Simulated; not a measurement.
# MoW: one candidate of a structure search, part 2 of 2

Aim: relax a trial structure of MoW and see where it ends.

DFT PBE, scalar-relativistic, plane waves, PAW.

### 5 Relaxation on the finer mesh

The end of the coarse run is made exact in the group found at a tolerance of 0.06 Å and reduced to its primitive cell.

File input.yaml:

```yaml
crystal:
  lattice:
    - [3.1708475029, 0.0, 0.0]
    - [0.0, 3.1708475029, 0.0]
    - [0.0, 0.0, 3.1708475029]
  atoms:
    - { symbol: Mo, position: [0.5, 0.5, 0.5] }
    - { symbol: W, position: [0.0, 0.0, 0.0] }
basis:
  ecutwfc: 420
kpoints:
  mp_grid: { grid: [18, 18, 18] }
hamiltonian:
  xc: pbe
scf:
  occupations: { method: gaussian, width: 0.1 }
output:
  forces: true
  stress: true
  eigenvalues: true
  write_density: true
  write_potential: true
  elf: true
  volumetric_format: npy
relax:
  adjacent_minimum: "off"
  f_tol: 0.01
  max_steps: 80
  cell: { stress_tol: 0.05 }
```

On the command line:

```
$ dft run input.yaml --threads 1 --pin off --max-ram 2560MiB --backend cpu --events-out ev --progress --plain --runs-dir out
```

What it wrote, shortened:

```text
Warning: RAYON_NUM_THREADS=1 ignored (pool sized by the plan → 1); use --threads N
[...]
Pseudopotentials: kind: paw
Pseudopotential: Mo, paw, valence charge 14, recommended cutoff 420 eV (normal), Mo.paw
Pseudopotential: W, paw, valence charge 14, recommended cutoff 420 eV (normal), W.paw
Functional definition: PBE
[...]
Crystal: 2 atoms, lattice volume = 31.881 Å³
Basis set: ecut = 420 eV, 619 PW (Γ), exchange–correlation on 48×48×48 points (8 copies of the dense FFT grid, shifted against one another)
Bands: 18, of which v1, the nominal top of the filled ones, is band 14 counted from 1 (13 counted from 0)
Symmetry: 48 space group operations
Space group: Pm-3m (ITA 221), of the structure as read, at distance tolerance 3.2e-5 Å
k-points: 220 of 5832
[...]
SCF iter   1: F=—  HF=-15340.867820 eV  |F-HF|=—  |Δ(HF+E_count)|=         —  Δρ=5.12e-3  dr2=1.70e-2  ethr=1.77e-3  ⟨swp⟩=5.0  Hψ=16845  notcnv=0
[...]
--- Stress (GPa, compression-positive) ---
       -0.000978      -0.000000      -0.000000
       -0.000000      -0.000978      -0.000000
        0.000000      -0.000000      -0.000978
  P = ⅓ Tr σ = -0.0010 GPa (-0.010 kbar)
--- Band table (eV; the first three rows and the last of 220) ---
  k-point 0: bands = ["-52.5827", "-39.4451", "-16.7822", "-16.7822", "-16.7822", "-13.3703", "-13.3703", "-13.3703", "13.1063", "16.0073", "16.0073", "20.2548", "20.2548", "20.2548", "23.4502", "23.4502", "26.0203", "26.0203"]
[...]
--- Relaxed structure (3 steps of the walk, 2 accepted, 1 SCFs on fresh bases) ---
  F+E_penalty+E_count = -15340.86698654 eV   max|allowed force component| = 5.128e-30 eV/Å   (the final SCF, on the basis selected at the relaxed cell)
  cell:  # Å, volume = 31.9078 Å³
    - [3.171749708511329, -3.209883240645393e-35, 0.0]
    - [-3.209883240645393e-35, 3.171749708511329, 0.0]
    - [3.209883240645393e-35, 0.0, 3.171749708511329]
  atoms:
    - { symbol: Mo, position: [0.5, 0.5, 0.5] }
    - { symbol: W, position: [2.8771604023122932e-49, -5.7543208046245864e-49, -8.63148120693688e-49] }
```

Run time: 15 s. Hardware: 1 thread of Intel Xeon 6975P-C (Granite Rapids), shared host; peak memory 0.44 GiB.

The steps of the relaxation:

| step | E - E(step 1) (eV/cell) | largest force component (eV/Å) | pressure (GPa) | volume (Å³) |
| --- | --- | --- | --- | --- |
| 1 | 0.0000 | 0.0000 | 0.24 | 31.88 |
| 2 | 0.0002 | 0.0000 | -0.61 | 31.98 |
| 3 | 0.0000 | 0.0000 | 0.00 | 31.91 |
| 4 | 0.0000 | 0.0000 | 0.00 | 31.91 |

Step 1 is the start. Step 4 repeats the geometry before it on a plane-wave basis chosen anew for that cell, so its energy need not be comparable with the rows above. Step 2 was tried and not accepted.

|  | before | after | change |
| --- | --- | --- | --- |
| a (Å) | 3.171 | 3.172 | 0.0 % |
| b (Å) | 3.171 | 3.172 | 0.0 % |
| c (Å) | 3.171 | 3.172 | 0.0 % |
| volume (Å³/atom) | 15.94 | 15.95 | +0.1 % |
| shortest distance (Å) | 2.746 | 2.747 | 0.0 % |
| space group (0.01 Å) | Pm-3m | Pm-3m | same |

The run keeps the 48 symmetry operations of the start, so it could not have lowered the symmetry.

Density in a lattice plane of the grid's cell (edges 3.17 and 3.17 Å, at 0.500 of the third edge), which holds Mo.

Ten even steps from ' ' (0.24 e/Å³) to '@' (6.54 e/Å³):
```
                                                
                                                
                                                
                                                
                  ......::......                
              ..::----======----::..            
            ..::--++**######**++--::..          
            ..--++##%%@@@@@@%%##++--..          
            ..==**%%@@@@@@@@@@%%**==..          
          ..::==**@@@@@@@@@@@@@@**==::..        
            ..==**%%@@@@@@@@@@%%**==..          
            ..--++##%%@@@@@@%%##++--..          
            ..::--++**######**++--::..          
              ..::----======----::..            
                  ......::......                
                                                
                                                
                                                
                                                
                                                
```
Columns run along the first of these edges and rows up along the second, over one cell in 24 and 20 even steps from the bottom left corner. Atoms in the plane (fractional): Mo at (0.50, 0.50).

ELF in the same plane.

Values, 12 rows by 12 columns:
```
0.43 0.45 0.47 0.44 0.35 0.26 0.22 0.26 0.35 0.44 0.47 0.45
0.48 0.47 0.42 0.31 0.22 0.17 0.16 0.17 0.22 0.31 0.42 0.47
0.50 0.44 0.31 0.23 0.31 0.41 0.45 0.41 0.31 0.23 0.31 0.44
0.46 0.35 0.22 0.31 0.59 0.70 0.69 0.70 0.59 0.31 0.22 0.35
0.39 0.26 0.17 0.41 0.70 0.66 0.51 0.66 0.70 0.41 0.17 0.26
0.35 0.22 0.16 0.45 0.69 0.51 0.24 0.51 0.69 0.45 0.16 0.22
0.39 0.26 0.17 0.41 0.70 0.66 0.51 0.66 0.70 0.41 0.17 0.26
0.46 0.35 0.22 0.31 0.59 0.70 0.69 0.70 0.59 0.31 0.22 0.35
0.50 0.44 0.31 0.23 0.31 0.41 0.45 0.41 0.31 0.23 0.31 0.44
0.48 0.47 0.42 0.31 0.22 0.17 0.16 0.17 0.22 0.31 0.42 0.47
0.43 0.45 0.47 0.44 0.35 0.26 0.22 0.26 0.35 0.44 0.47 0.45
0.40 0.43 0.48 0.50 0.46 0.39 0.35 0.39 0.46 0.50 0.48 0.43
```
Columns run along the first of these edges and rows up along the second, over one cell in 12 and 12 even steps from the bottom left corner. Atoms in the plane (fractional): Mo at (0.50, 0.50).

Both are smooth fields of the valence electrons: close to the nuclei they are not physical.

The highest ELF values outside the cores: 0.50 between the atoms, 1.8 Å from Mo.

### 6 Summary of results

The summary covers parts 1 to 2. Changes of volume or cell count from the first structure of part 1.

| quantity | value |
| --- | --- |
| symmetry at the end (tolerance 0.05 Å) | space group Pm-3m (No. 221) |
| conventional cell | a = 3.172 Å, b = 3.172 Å, c = 3.172 Å, α = 90.00°, β = 90.00°, γ = 90.00° |
| volume | 15.95 Å³/atom |
| energy over the elements | -0.01 eV/atom |
| gap on the mesh | none (metal) |

In words: The space group Pm-3m (No. 221) is kept, and the volume per atom shrinks by 9.7 % from the first guess. The formation energy of this structure is too near zero to say whether it is bound against the elements. No finished test with a distortion of lower symmetry is shown, so the end may be a saddle point. Spin-orbit coupling is left out for W. Other magnetic orders were not searched.
